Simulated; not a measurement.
# SnPtO4: a trial structure relaxed, part 3 of 3

Aim: relax SnPtO4 from this start, zircon type (I4_1/amd, No. 141), and see where it ends.

DFT PBE, scalar-relativistic, plane waves, PAW.

### 4 Relaxing cell and atoms

Contents of input.yaml:

```yaml
crystal:
  lattice:
    - [-3.3330029783, 3.3330029783, 3.4563228638]
    - [3.3330029783, -3.3330029783, 3.4563228638]
    - [3.3330029783, 3.3330029783, -3.4563228638]
  atoms:
    - { symbol: Sn, position: [0.75, 0.25, 0.5] }
    - { symbol: Sn, position: [0.0, 0.0, 0.0] }
    - { symbol: Pt, position: [0.25, 0.75, 0.5] }
    - { symbol: Pt, position: [0.5, 0.5, 0.0] }
    - { symbol: O, position: [0.1040969753, 0.2806326813, 0.823464294] }
    - { symbol: O, position: [0.0306326813, 0.7071683873, 0.676535706] }
    - { symbol: O, position: [0.4571683873, 0.2806326813, 0.176535706] }
    - { symbol: O, position: [0.0306326813, 0.3540969753, 0.323464294] }
    - { symbol: O, position: [0.6459030247, 0.9693673187, 0.676535706] }
    - { symbol: O, position: [0.7193673187, 0.8959030247, 0.176535706] }
    - { symbol: O, position: [0.2928316127, 0.9693673187, 0.323464294] }
    - { symbol: O, position: [0.7193673187, 0.5428316127, 0.823464294] }
basis:
  ecutwfc: 420
kpoints:
  mp_grid: { grid: [8, 8, 8] }
hamiltonian:
  xc: pbe
scf:
  occupations: { method: gaussian, width: 0.01 }
output:
  forces: true
  stress: true
  eigenvalues: true
relax:
  adjacent_minimum: "off"
  f_tol: 0.01
  max_steps: 80
  cell: { stress_tol: 0.05 }
```

Launch:

```sh
$ dft run input.yaml --threads 1 --pin off --max-ram 2560MiB --backend cpu --events-out ev --progress --plain --runs-dir out
```

The program printed:

```text
Warning: RAYON_NUM_THREADS=1 ignored (pool sized by the plan → 1); use --threads N
Engine: dft, aarch64-unknown-linux-gnu
Pseudopotentials: kind: paw
Pseudopotential: Sn, paw, valence charge 14, recommended cutoff 420 eV (normal), Sn.paw
Pseudopotential: Pt, paw, valence charge 18, recommended cutoff 420 eV (normal), Pt.paw
Pseudopotential: O, paw, valence charge 6, recommended cutoff 420 eV (normal), O.paw
Functional definition: PBE
  parameter kappa = 0.804
  parameter beta = 0.06672455060314922
  exchange = pbe_x(kappa = kappa, mu = beta*pi^2/3)
  correlation = pbe_c(beta = beta)
Crystal: 12 atoms, lattice volume = 153.584 Å³
Basis set: ecut = 420 eV, 2979 PW (Γ), exchange–correlation on 80×80×80 points (8 copies of the dense FFT grid, shifted against one another)
Bands: 68, of which v1, the nominal top of the filled ones, is band 56 counted from 1 (55 counted from 0)
Symmetry: 16 space group operations
Space group: I41/amd (ITA 141), of the structure as read, at distance tolerance 5.4e-5 Å
k-points: 59 of 512
Non-local potential: Sn, projectors of the file, l = 0: 2, l = 1: 2, l = 2: 2, l = 3: 2
Non-local potential: Pt, projectors of the file, l = 0: 3, l = 1: 2, l = 2: 2, l = 3: 1
Non-local potential: O, projectors of the file, l = 0: 2, l = 1: 2, l = 2: 1
PAW form: soft (Blöchl's): semilocal exchange-correlation on the pseudo side does not see the compensation charge
PAW one-centre angular grid: Sn, 590 points (default); XC on 64 Gauss nodes
PAW one-centre angular grid: Pt, 590 points (default); XC on 64 Gauss nodes
PAW one-centre angular grid: O, 110 points (default); XC on 64 Gauss nodes
Initial density: superposition of atomic densities (neutral atoms: chi_scale 0, normalization atom), corrected by the library's trained network
Initial wavefunctions: pseudopotential atomic-orbital guess
Functional: x = pbe(κ = 0.804, μ = 0.2195149727645171), c = pbe(β = 0.06672455060314922)
SCF iter   1: F=—  HF=-41622.345549 eV  |F-HF|=—  |Δ(HF+E_count)|=         —  Δρ=1.62e-2  dr2=2.22e-1  ethr=1.77e-3  ⟨swp⟩=6.0  Hψ=15365  notcnv=0  defer=2
preconditioner: auto → Resta (q_TF=auto, 2.588 Å⁻¹)  ε∞=5.0  [insulator: Δε(μ)=0.308 eV  Ē_g=14.626 eV  σ=0.010 eV  W_gap=1.00  n_scr=42 (ndim 8)  ℏωp=29.4 eV  f_vac=0.043  D(μ)=0.00/eV (n_scr^D=0)  ε∞_Penn≈5.0]
SCF iter   2: F=—  HF=-41622.317146 eV  |F-HF|=—  |Δ(HF+E_count)|=   2.84e-2  Δρ=7.59e-3  dr2=5.30e-2  ethr=1.98e-4  ⟨swp⟩=2.6  Hψ=7380  notcnv=0  defer=375
SCF iter   3: F=—  HF=-41622.310572 eV  |F-HF|=—  |Δ(HF+E_count)|=   6.57e-3  Δρ=4.04e-3  dr2=9.68e-3  ethr=4.73e-5  ⟨swp⟩=2.0  Hψ=5464  notcnv=0  defer=375
SCF iter   4: F=—  HF=-41622.309607 eV  |F-HF|=—  |Δ(HF+E_count)|=   9.65e-4  Δρ=1.31e-3  dr2=1.35e-3  ethr=8.64e-6  ⟨swp⟩=2.6  Hψ=5956  notcnv=0  defer=375
SCF iter   5: F=—  HF=-41622.309604 eV  |F-HF|=—  |Δ(HF+E_count)|=   2.74e-6  Δρ=2.71e-4  dr2=1.28e-4  ethr=1.20e-6  ⟨swp⟩=2.1  Hψ=5278  notcnv=0  defer=375
SCF iter   6: F=—  HF=-41622.309640 eV  |F-HF|=—  |Δ(HF+E_count)|=   3.53e-5  Δρ=5.11e-5  dr2=5.30e-6  ethr=1.15e-7  ⟨swp⟩=2.0  Hψ=5363  notcnv=0  defer=375
SCF iter   7: F=—  HF=-41622.309682 eV  |F-HF|=—  |Δ(HF+E_count)|=   4.23e-5  Δρ=1.36e-5  dr2=2.39e-7  ethr=4.73e-9  ⟨swp⟩=2.0  Hψ=6410  notcnv=0  defer=375
SCF iter   8: F=-41622.309682 eV  HF=-41622.309682 eV  |F-HF|=1.66e-8  |Δ(HF+E_count)|=   4.38e-7  Δρ=3.24e-6  dr2=1.30e-8  ethr=8.93e-11  ⟨swp⟩=9.9  Hψ=16632  notcnv=0
SCF 1 converged in 8 iterations: F = -41622.309682 eV  dr2 = 1.30e-8
relax step   1: F+E_penalty+E_count = -41622.30968241 eV  Δ(F+E_penalty+E_count) = +0.000e0 eV  max|allowed force component| = 6.274e-3 eV/Å  Δτ_max = 0.0000 Å  P = +0.039 GPa  Ω = 153.584 Å³  (8 SCF iters, dr2 threshold 1.00e-7 eV, accepted)
Crystal: 12 atoms, lattice volume = 153.622 Å³
Initial density: handed on by an earlier stage of this run
Initial wavefunctions: those handed on with the density
iter 1 solved again at ethr=3.67e-9 eV; its pass at ethr=3.10e-3 eV (dr2=4.11e-6 eV) is discarded
SCF iter   1: F=—  HF=-41622.309487 eV  |F-HF|=—  |Δ(HF+E_count)|=         —  Δρ=8.22e-5  dr2=3.09e-6  ethr=3.67e-9  ⟨swp⟩=2.9  Hψ=15811  notcnv=0
preconditioner: auto → Resta (q_TF=auto, 2.588 Å⁻¹)  ε∞=5.0  [insulator: Δε(μ)=0.241 eV  Ē_g=14.615 eV  σ=0.010 eV  W_gap=1.00  n_scr=42 (ndim 8)  ℏωp=29.4 eV  f_vac=0.052  D(μ)=0.00/eV (n_scr^D=0)  ε∞_Penn≈5.0]
SCF iter   2: F=—  HF=-41622.309523 eV  |F-HF|=—  |Δ(HF+E_count)|=   3.58e-5  Δρ=4.12e-5  dr2=6.73e-7  ethr=2.76e-9  ⟨swp⟩=2.1  Hψ=5219  notcnv=0
SCF iter   3: F=—  HF=-41622.309523 eV  |F-HF|=—  |Δ(HF+E_count)|=   1.15e-8  Δρ=8.15e-6  dr2=7.47e-8  ethr=6.01e-10  ⟨swp⟩=2.2  Hψ=6864  notcnv=0
SCF iter   4: F=—  HF=-41622.309523 eV  |F-HF|=—  |Δ(HF+E_count)|=  8.59e-10  Δρ=3.68e-6  dr2=2.17e-8  ethr=1.45e-11  ⟨swp⟩=6.4  Hψ=15290  notcnv=0
SCF iter   5: F=-41622.309523 eV  HF=-41622.309523 eV  |F-HF|=1.02e-10  |Δ(HF+E_count)|=   1.80e-9  Δρ=1.24e-6  dr2=1.51e-9  ethr=1.45e-11  ⟨swp⟩=4.0  Hψ=12492  notcnv=0
SCF 2 converged in 5 iterations: F = -41622.309523 eV  dr2 = 1.51e-9
relax step   2: F+E_penalty+E_count = -41622.30952290 eV  Δ(F+E_penalty+E_count) = +1.595e-4 eV  max|allowed force component| = 2.804e-3 eV/Å  Δτ_max = 0.0003 Å  P = -0.003 GPa  Ω = 153.622 Å³  energy of the carried Pulay correction = -1.781e-4 eV  (5 SCF iters, dr2 threshold 1.63e-8 eV, accepted)
Initial wavefunctions: pseudopotential atomic-orbital guess (no wavefunctions were taken with the density)
iter 1 solved again at ethr=1.15e-7 eV; its pass at ethr=3.10e-3 eV (dr2=1.29e-4 eV) is discarded
SCF iter   1: F=—  HF=-41622.309692 eV  |F-HF|=—  |Δ(HF+E_count)|=         —  Δρ=2.94e-5  dr2=3.53e-8  ethr=1.15e-7  ⟨swp⟩=4.0  Hψ=26921  notcnv=0
eigensolver tolerance schedule: the retry pair's looser diagonalisation over-reported the residual by 3643.43 of it (diagonalisation noise at 0.16 of the residual, at the tolerance the schedule requests for it); recorded, not acted on — ethr = c·dr2/N_el stays at c = 1.0e-1
preconditioner: auto → Resta (q_TF=auto, 2.588 Å⁻¹)  ε∞=5.0  [insulator: Δε(μ)=0.242 eV  Ē_g=14.615 eV  σ=0.010 eV  W_gap=1.00  n_scr=42 (ndim 8)  ℏωp=29.4 eV  f_vac=0.052  D(μ)=0.00/eV (n_scr^D=0)  ε∞_Penn≈5.0]
SCF iter   2: F=—  HF=-41622.309741 eV  |F-HF|=—  |Δ(HF+E_count)|=   4.93e-5  Δρ=1.49e-5  dr2=1.27e-8  ethr=3.15e-11  ⟨swp⟩=3.1  Hψ=9570  notcnv=0
SCF iter   3: F=—  HF=-41622.309745 eV  |F-HF|=—  |Δ(HF+E_count)|=   4.32e-6  Δρ=5.72e-6  dr2=3.58e-9  ethr=1.13e-11  ⟨swp⟩=2.0  Hψ=5618  notcnv=0
SCF iter   4: F=—  HF=-41622.309746 eV  |F-HF|=—  |Δ(HF+E_count)|=   7.17e-7  Δρ=3.32e-7  dr2=1.94e-10  ethr=3.20e-12  ⟨swp⟩=2.1  Hψ=5149  notcnv=0
SCF iter   5: F=-41622.309746 eV  HF=-41622.309746 eV  |F-HF|=2.18e-11  |Δ(HF+E_count)|=  1.82e-10  Δρ=1.09e-7  dr2=1.44e-11  ethr=1.00e-12  ⟨swp⟩=4.8  Hψ=12688  notcnv=0
SCF 3 converged in 5 iterations: F = -41622.309746 eV  dr2 = 1.44e-11
relax step   3: F+E_penalty+E_count = -41622.30974619 eV  Δ(F+E_penalty+E_count) = -2.233e-4 eV  max|allowed force component| = 2.806e-3 eV/Å  Δτ_max = 0.0000 Å  P = -0.001 GPa  Ω = 153.622 Å³  stress off target by 3.21e-3 GPa  SCF on the basis re-selected at this cell (its energy is not comparable with the rows above)  (5 SCF iters)
basis re-selected at this cell: Δ(F+E_penalty+E_count) = -2.233e-4 eV, ΔP = +0.002 GPa vs the last step (what re-selecting the basis moved, of the pressure what is left beyond the Pulay correction that the steps carried, after the strain that the cell walked since its last selection, with what the two solves' SCF thresholds leave and, on support functions, any second-order correction that the steps lacked; it is no measure of the basis error at this ecutwfc). This SCF's stress stands 3.21e-3 GPa from its target on what of the cell is left free (relax.cell.stress_tol is 5.00e-2 GPa) and its largest allowed force component is 2.81e-3 eV/Å (relax.f_tol is 1.00e-2 eV/Å): within both
SCF converged after 5 iterations
Free energy (F): -41622.309746 eV
Harris-Foulkes:  -41622.309746 eV  (|F-HF|=2.18e-11)
Internal energy: -41622.309746 eV  (E = F + TS)
E sigma→0 (E₀):  -41622.309746 eV
Fermi energy:    10.064730 eV
--- Per-component energies (eV) ---
  E_band       = -877.045828
  E_kinetic    = 3033.038132
  E_local      = -8952.643560  (includes V_loc(G=0)·N_el)
  E_nonlocal   = 724.803825
  E_hartree    = 3725.417671
  E_xc         = -1864.020262
  E_vxc        = -1533.068162  (∫ρ·V_xc dr)
  E_paw        = -28461.741254  (= ΣΔE_a)
  E_vpaw       = -1600.030869  (= ΣTr[D̂ρ^β])
  E_aug_tail   = 0.019250  (compensation charges beyond the density's cutoff)
  E_ewald      = -9827.183547
  E_smearing   = -0.000000  (= −TS)
  E_closure    = 0.000000  (closes the sum)
  Σ components = -41622.309746   (vs F -41622.309746, Δ=0.00e0)
--- Forces (eV/Å), atoms counted from 1 ---
  atom   1  Sn     0.00000000     0.00000000     0.00000000
  atom   2  Sn    -0.00000000     0.00000000     0.00000000
  atom   3  Pt    -0.00000000    -0.00000000     0.00000000
  atom   4  Pt     0.00000000     0.00000000     0.00000000
  atom   5  O      0.00000000    -0.00280634     0.00123334
  atom   6  O      0.00280634    -0.00000000     0.00123334
  atom   7  O     -0.00000000     0.00280634     0.00123334
  atom   8  O     -0.00280634     0.00000000     0.00123334
  atom   9  O      0.00000000     0.00280634    -0.00123334
  atom  10  O      0.00280634    -0.00000000    -0.00123334
  atom  11  O     -0.00000000    -0.00280634    -0.00123334
  atom  12  O     -0.00280634    -0.00000000    -0.00123334
  max |Σ_I F_I| component: 4.34e-18 eV/Å
--- Stress (GPa, compression-positive) ---
       -0.003209       0.000000       0.000000
        0.000000      -0.003209      -0.000000
        0.000000       0.000000       0.002199
  P = ⅓ Tr σ = -0.0014 GPa (-0.014 kbar)
--- Band table (eV; the first three rows and the last of 59) ---
  k-point 0: bands = ["-89.6245", "-89.6243", "-44.5431", "-44.5419", "-43.4343", "-43.4343", "-43.4312", "-43.4312", "-11.5841", "-11.4332", "-11.3094", "-11.1419", "-11.1419", "-11.1268", "-11.1268", "-11.1181", "-11.0656", "-11.0337", "-9.9549", "-8.2943", "-8.2943", "-8.0418", "-7.9666", "-7.8741", "-7.5256", "-7.5256", "0.5727", "1.2163", "2.9350", "2.9350", "3.3471", "4.3537", "4.3537", "4.7995", "5.0572", "5.1810", "5.3308", "5.5154", "5.5154", "5.5559", "5.7641", "5.7641", "6.2537", "6.4102", "7.3721", "7.8832", "7.8832", "7.9204", "7.9204", "8.1031", "8.1786", "8.2330", "8.9376", "8.9998", "9.5694", "9.9441", "10.3783", "11.0369", "11.0369", "11.7647", "11.7647", "14.3330", "15.7603", "16.8834", "17.5107", "17.5107", "18.8701", "18.8701"]
  k-point 1: bands = ["-89.6245", "-89.6244", "-44.5431", "-44.5419", "-43.4342", "-43.4342", "-43.4313", "-43.4313", "-11.5770", "-11.4252", "-11.3314", "-11.1721", "-11.1355", "-11.1239", "-11.1114", "-11.0993", "-11.0643", "-11.0348", "-9.9111", "-8.4317", "-8.3888", "-7.9817", "-7.9117", "-7.8862", "-7.5319", "-7.4506", "0.7001", "1.2820", "2.8734", "2.9586", "3.3907", "4.2993", "4.3081", "4.6471", "4.8547", "4.8637", "5.1793", "5.3003", "5.8318", "5.8447", "5.8787", "5.9663", "6.2314", "6.3882", "7.3335", "7.6869", "7.8964", "7.9545", "8.0493", "8.0625", "8.2067", "8.2507", "8.9709", "9.0278", "9.5774", "9.8723", "10.5458", "11.0046", "11.0753", "11.7461", "11.8732", "14.3488", "15.7383", "16.9465", "17.2108", "17.6494", "18.6861", "18.9321"]
  k-point 2: bands = ["-89.6244", "-89.6244", "-44.5430", "-44.5421", "-43.4338", "-43.4338", "-43.4317", "-43.4316", "-11.5562", "-11.4019", "-11.3791", "-11.2187", "-11.1182", "-11.1160", "-11.0858", "-11.0854", "-11.0605", "-11.0379", "-9.7818", "-8.6999", "-8.4944", "-8.1728", "-7.7742", "-7.7032", "-7.5503", "-7.3546", "1.0642", "1.4681", "2.6999", "3.0329", "3.5233", "3.8505", "4.0354", "4.3856", "4.7510", "4.8030", "4.9373", "5.1487", "5.6039", "5.9165", "6.0785", "6.3540", "6.5263", "6.5658", "7.3009", "7.3243", "7.8041", "7.9795", "7.9837", "8.1642", "8.3585", "8.4533", "8.9913", "9.1252", "9.5830", "9.6871", "10.7549", "10.9203", "11.1763", "11.6914", "12.3018", "14.3640", "15.6925", "16.5813", "17.1476", "17.9917", "18.3290", "19.1330"]
  k-point 58: bands = ["-89.6244", "-89.6244", "-44.5425", "-44.5425", "-43.4346", "-43.4346", "-43.4309", "-43.4309", "-11.5339", "-11.5339", "-11.2474", "-11.2474", "-11.1378", "-11.1378", "-11.1269", "-11.1269", "-11.0492", "-11.0492", "-8.9013", "-8.9013", "-8.3516", "-8.3516", "-8.0818", "-8.0818", "-7.4701", "-7.4701", "1.9384", "1.9384", "2.6411", "2.6411", "3.3809", "3.3809", "4.1957", "4.1957", "4.3005", "4.3005", "5.7936", "5.7936", "5.9369", "5.9369", "6.1325", "6.1325", "6.3751", "6.3751", "7.2769", "7.2769", "7.7483", "7.7483", "8.0109", "8.0109", "8.4186", "8.4186", "9.0949", "9.0949", "9.7947", "9.7947", "10.1857", "10.1857", "11.7351", "11.7351", "12.9732", "12.9732", "16.7705", "16.7705", "17.3182", "17.3182", "18.6844", "18.6844"]
--- Relaxed structure (2 steps of the walk, 2 accepted, 1 SCFs on fresh bases) ---
  F+E_penalty+E_count = -41622.30974619 eV   max|allowed force component| = 2.806e-3 eV/Å   (the final SCF, on the basis selected at the relaxed cell)
  cell:  # Å, volume = 153.6225 Å³
    - [-3.3330492163610987, 3.3330492163610987, 3.4570949098242663]
    - [3.3330492163610987, -3.3330492163610987, 3.4570949098242663]
    - [3.3330492163610987, 3.3330492163610987, -3.4570949098242663]
  atoms:
    - { symbol: Sn, position: [0.7500000000000001, 0.24999999999999997, 0.5000000000000001] }
    - { symbol: Sn, position: [-1.6942338041080256e-22, -2.289386777268055e-36, -1.6942338041080658e-22] }
    - { symbol: Pt, position: [0.24999999999999997, 0.7500000000000001, 0.5000000000000001] }
    - { symbol: Pt, position: [0.5, 0.5, -1.6942338041080823e-22] }
    - { symbol: O, position: [0.10415123186196235, 0.28068191181244345, 0.8234693200495189] }
    - { symbol: O, position: [0.030681911812443428, 0.7072125917629246, 0.6765306799504812] }
    - { symbol: O, position: [0.4572125917629246, 0.28068191181244345, 0.17653067995048113] }
    - { symbol: O, position: [0.030681911812443428, 0.35415123186196235, 0.3234693200495189] }
    - { symbol: O, position: [0.6458487681380376, 0.9693180881875566, 0.6765306799504813] }
    - { symbol: O, position: [0.7193180881875566, 0.8958487681380378, 0.17653067995048113] }
    - { symbol: O, position: [0.2927874082370755, 0.9693180881875567, 0.3234693200495189] }
    - { symbol: O, position: [0.7193180881875568, 0.5427874082370755, 0.8234693200495189] }
```

Run time: 3.4 min. Hardware: 1 thread of Arm Neoverse N1, shared host; peak memory 0.71 GiB.

The steps of the relaxation:

```csv
step,energy from step 1 (eV/cell),largest force component (eV/Å),pressure (GPa),volume (Å³)
1,0.0000,0.0063,0.04,153.58
2,0.0002,0.0028,0.00,153.62
3,-0.0001,0.0028,0.00,153.62
```

Step 1 is the start. Step 3 repeats the geometry before it on a plane-wave basis chosen anew for that cell, so its energy need not be comparable with the rows above.

Lengths and angles in the start's conventional setting:

|  | before | after | change |
| --- | --- | --- | --- |
| a (Å) | 6.666 | 6.666 | 0.0 % |
| b (Å) | 6.666 | 6.666 | 0.0 % |
| c (Å) | 6.913 | 6.914 | 0.0 % |
| volume (Å³/atom) | 12.80 | 12.80 | 0.0 % |
| shortest distance (Å) | 1.919 | 1.919 | 0.0 % |
| space group (0.01 Å) | I4_1/amd | I4_1/amd | same |

Forces and stress were held to the start's 16 operations: a distortion of lower symmetry was not tested.

### 5 Results

The summary covers parts 1 to 3. Changes of volume or cell count from the first structure of part 1.

Formation energies count from the elements, computed with the same settings in runs not shown here.

```
                          quantity                                                                      value
               cell (conventional)  a = 6.666 Å, b = 6.666 Å, c = 6.914 Å, α = 90.00°, β = 90.00°, γ = 90.00°
                       space group                                                         I4_1/amd (No. 141)
                            volume                                                              12.80 Å³/atom
                   gap on the mesh                                                                    0.24 eV
formation energy from the elements                                                             -0.675 eV/atom
```

The space group stayed I4_1/amd, and from the first guess the volume went from 13.48 to 12.80 Å³/atom. With -0.68 eV/atom it lies under the elements, which doesn't yet make it stable against other compounds of them. These runs have no spin-orbit coupling; with Pt it would split and shift bands.
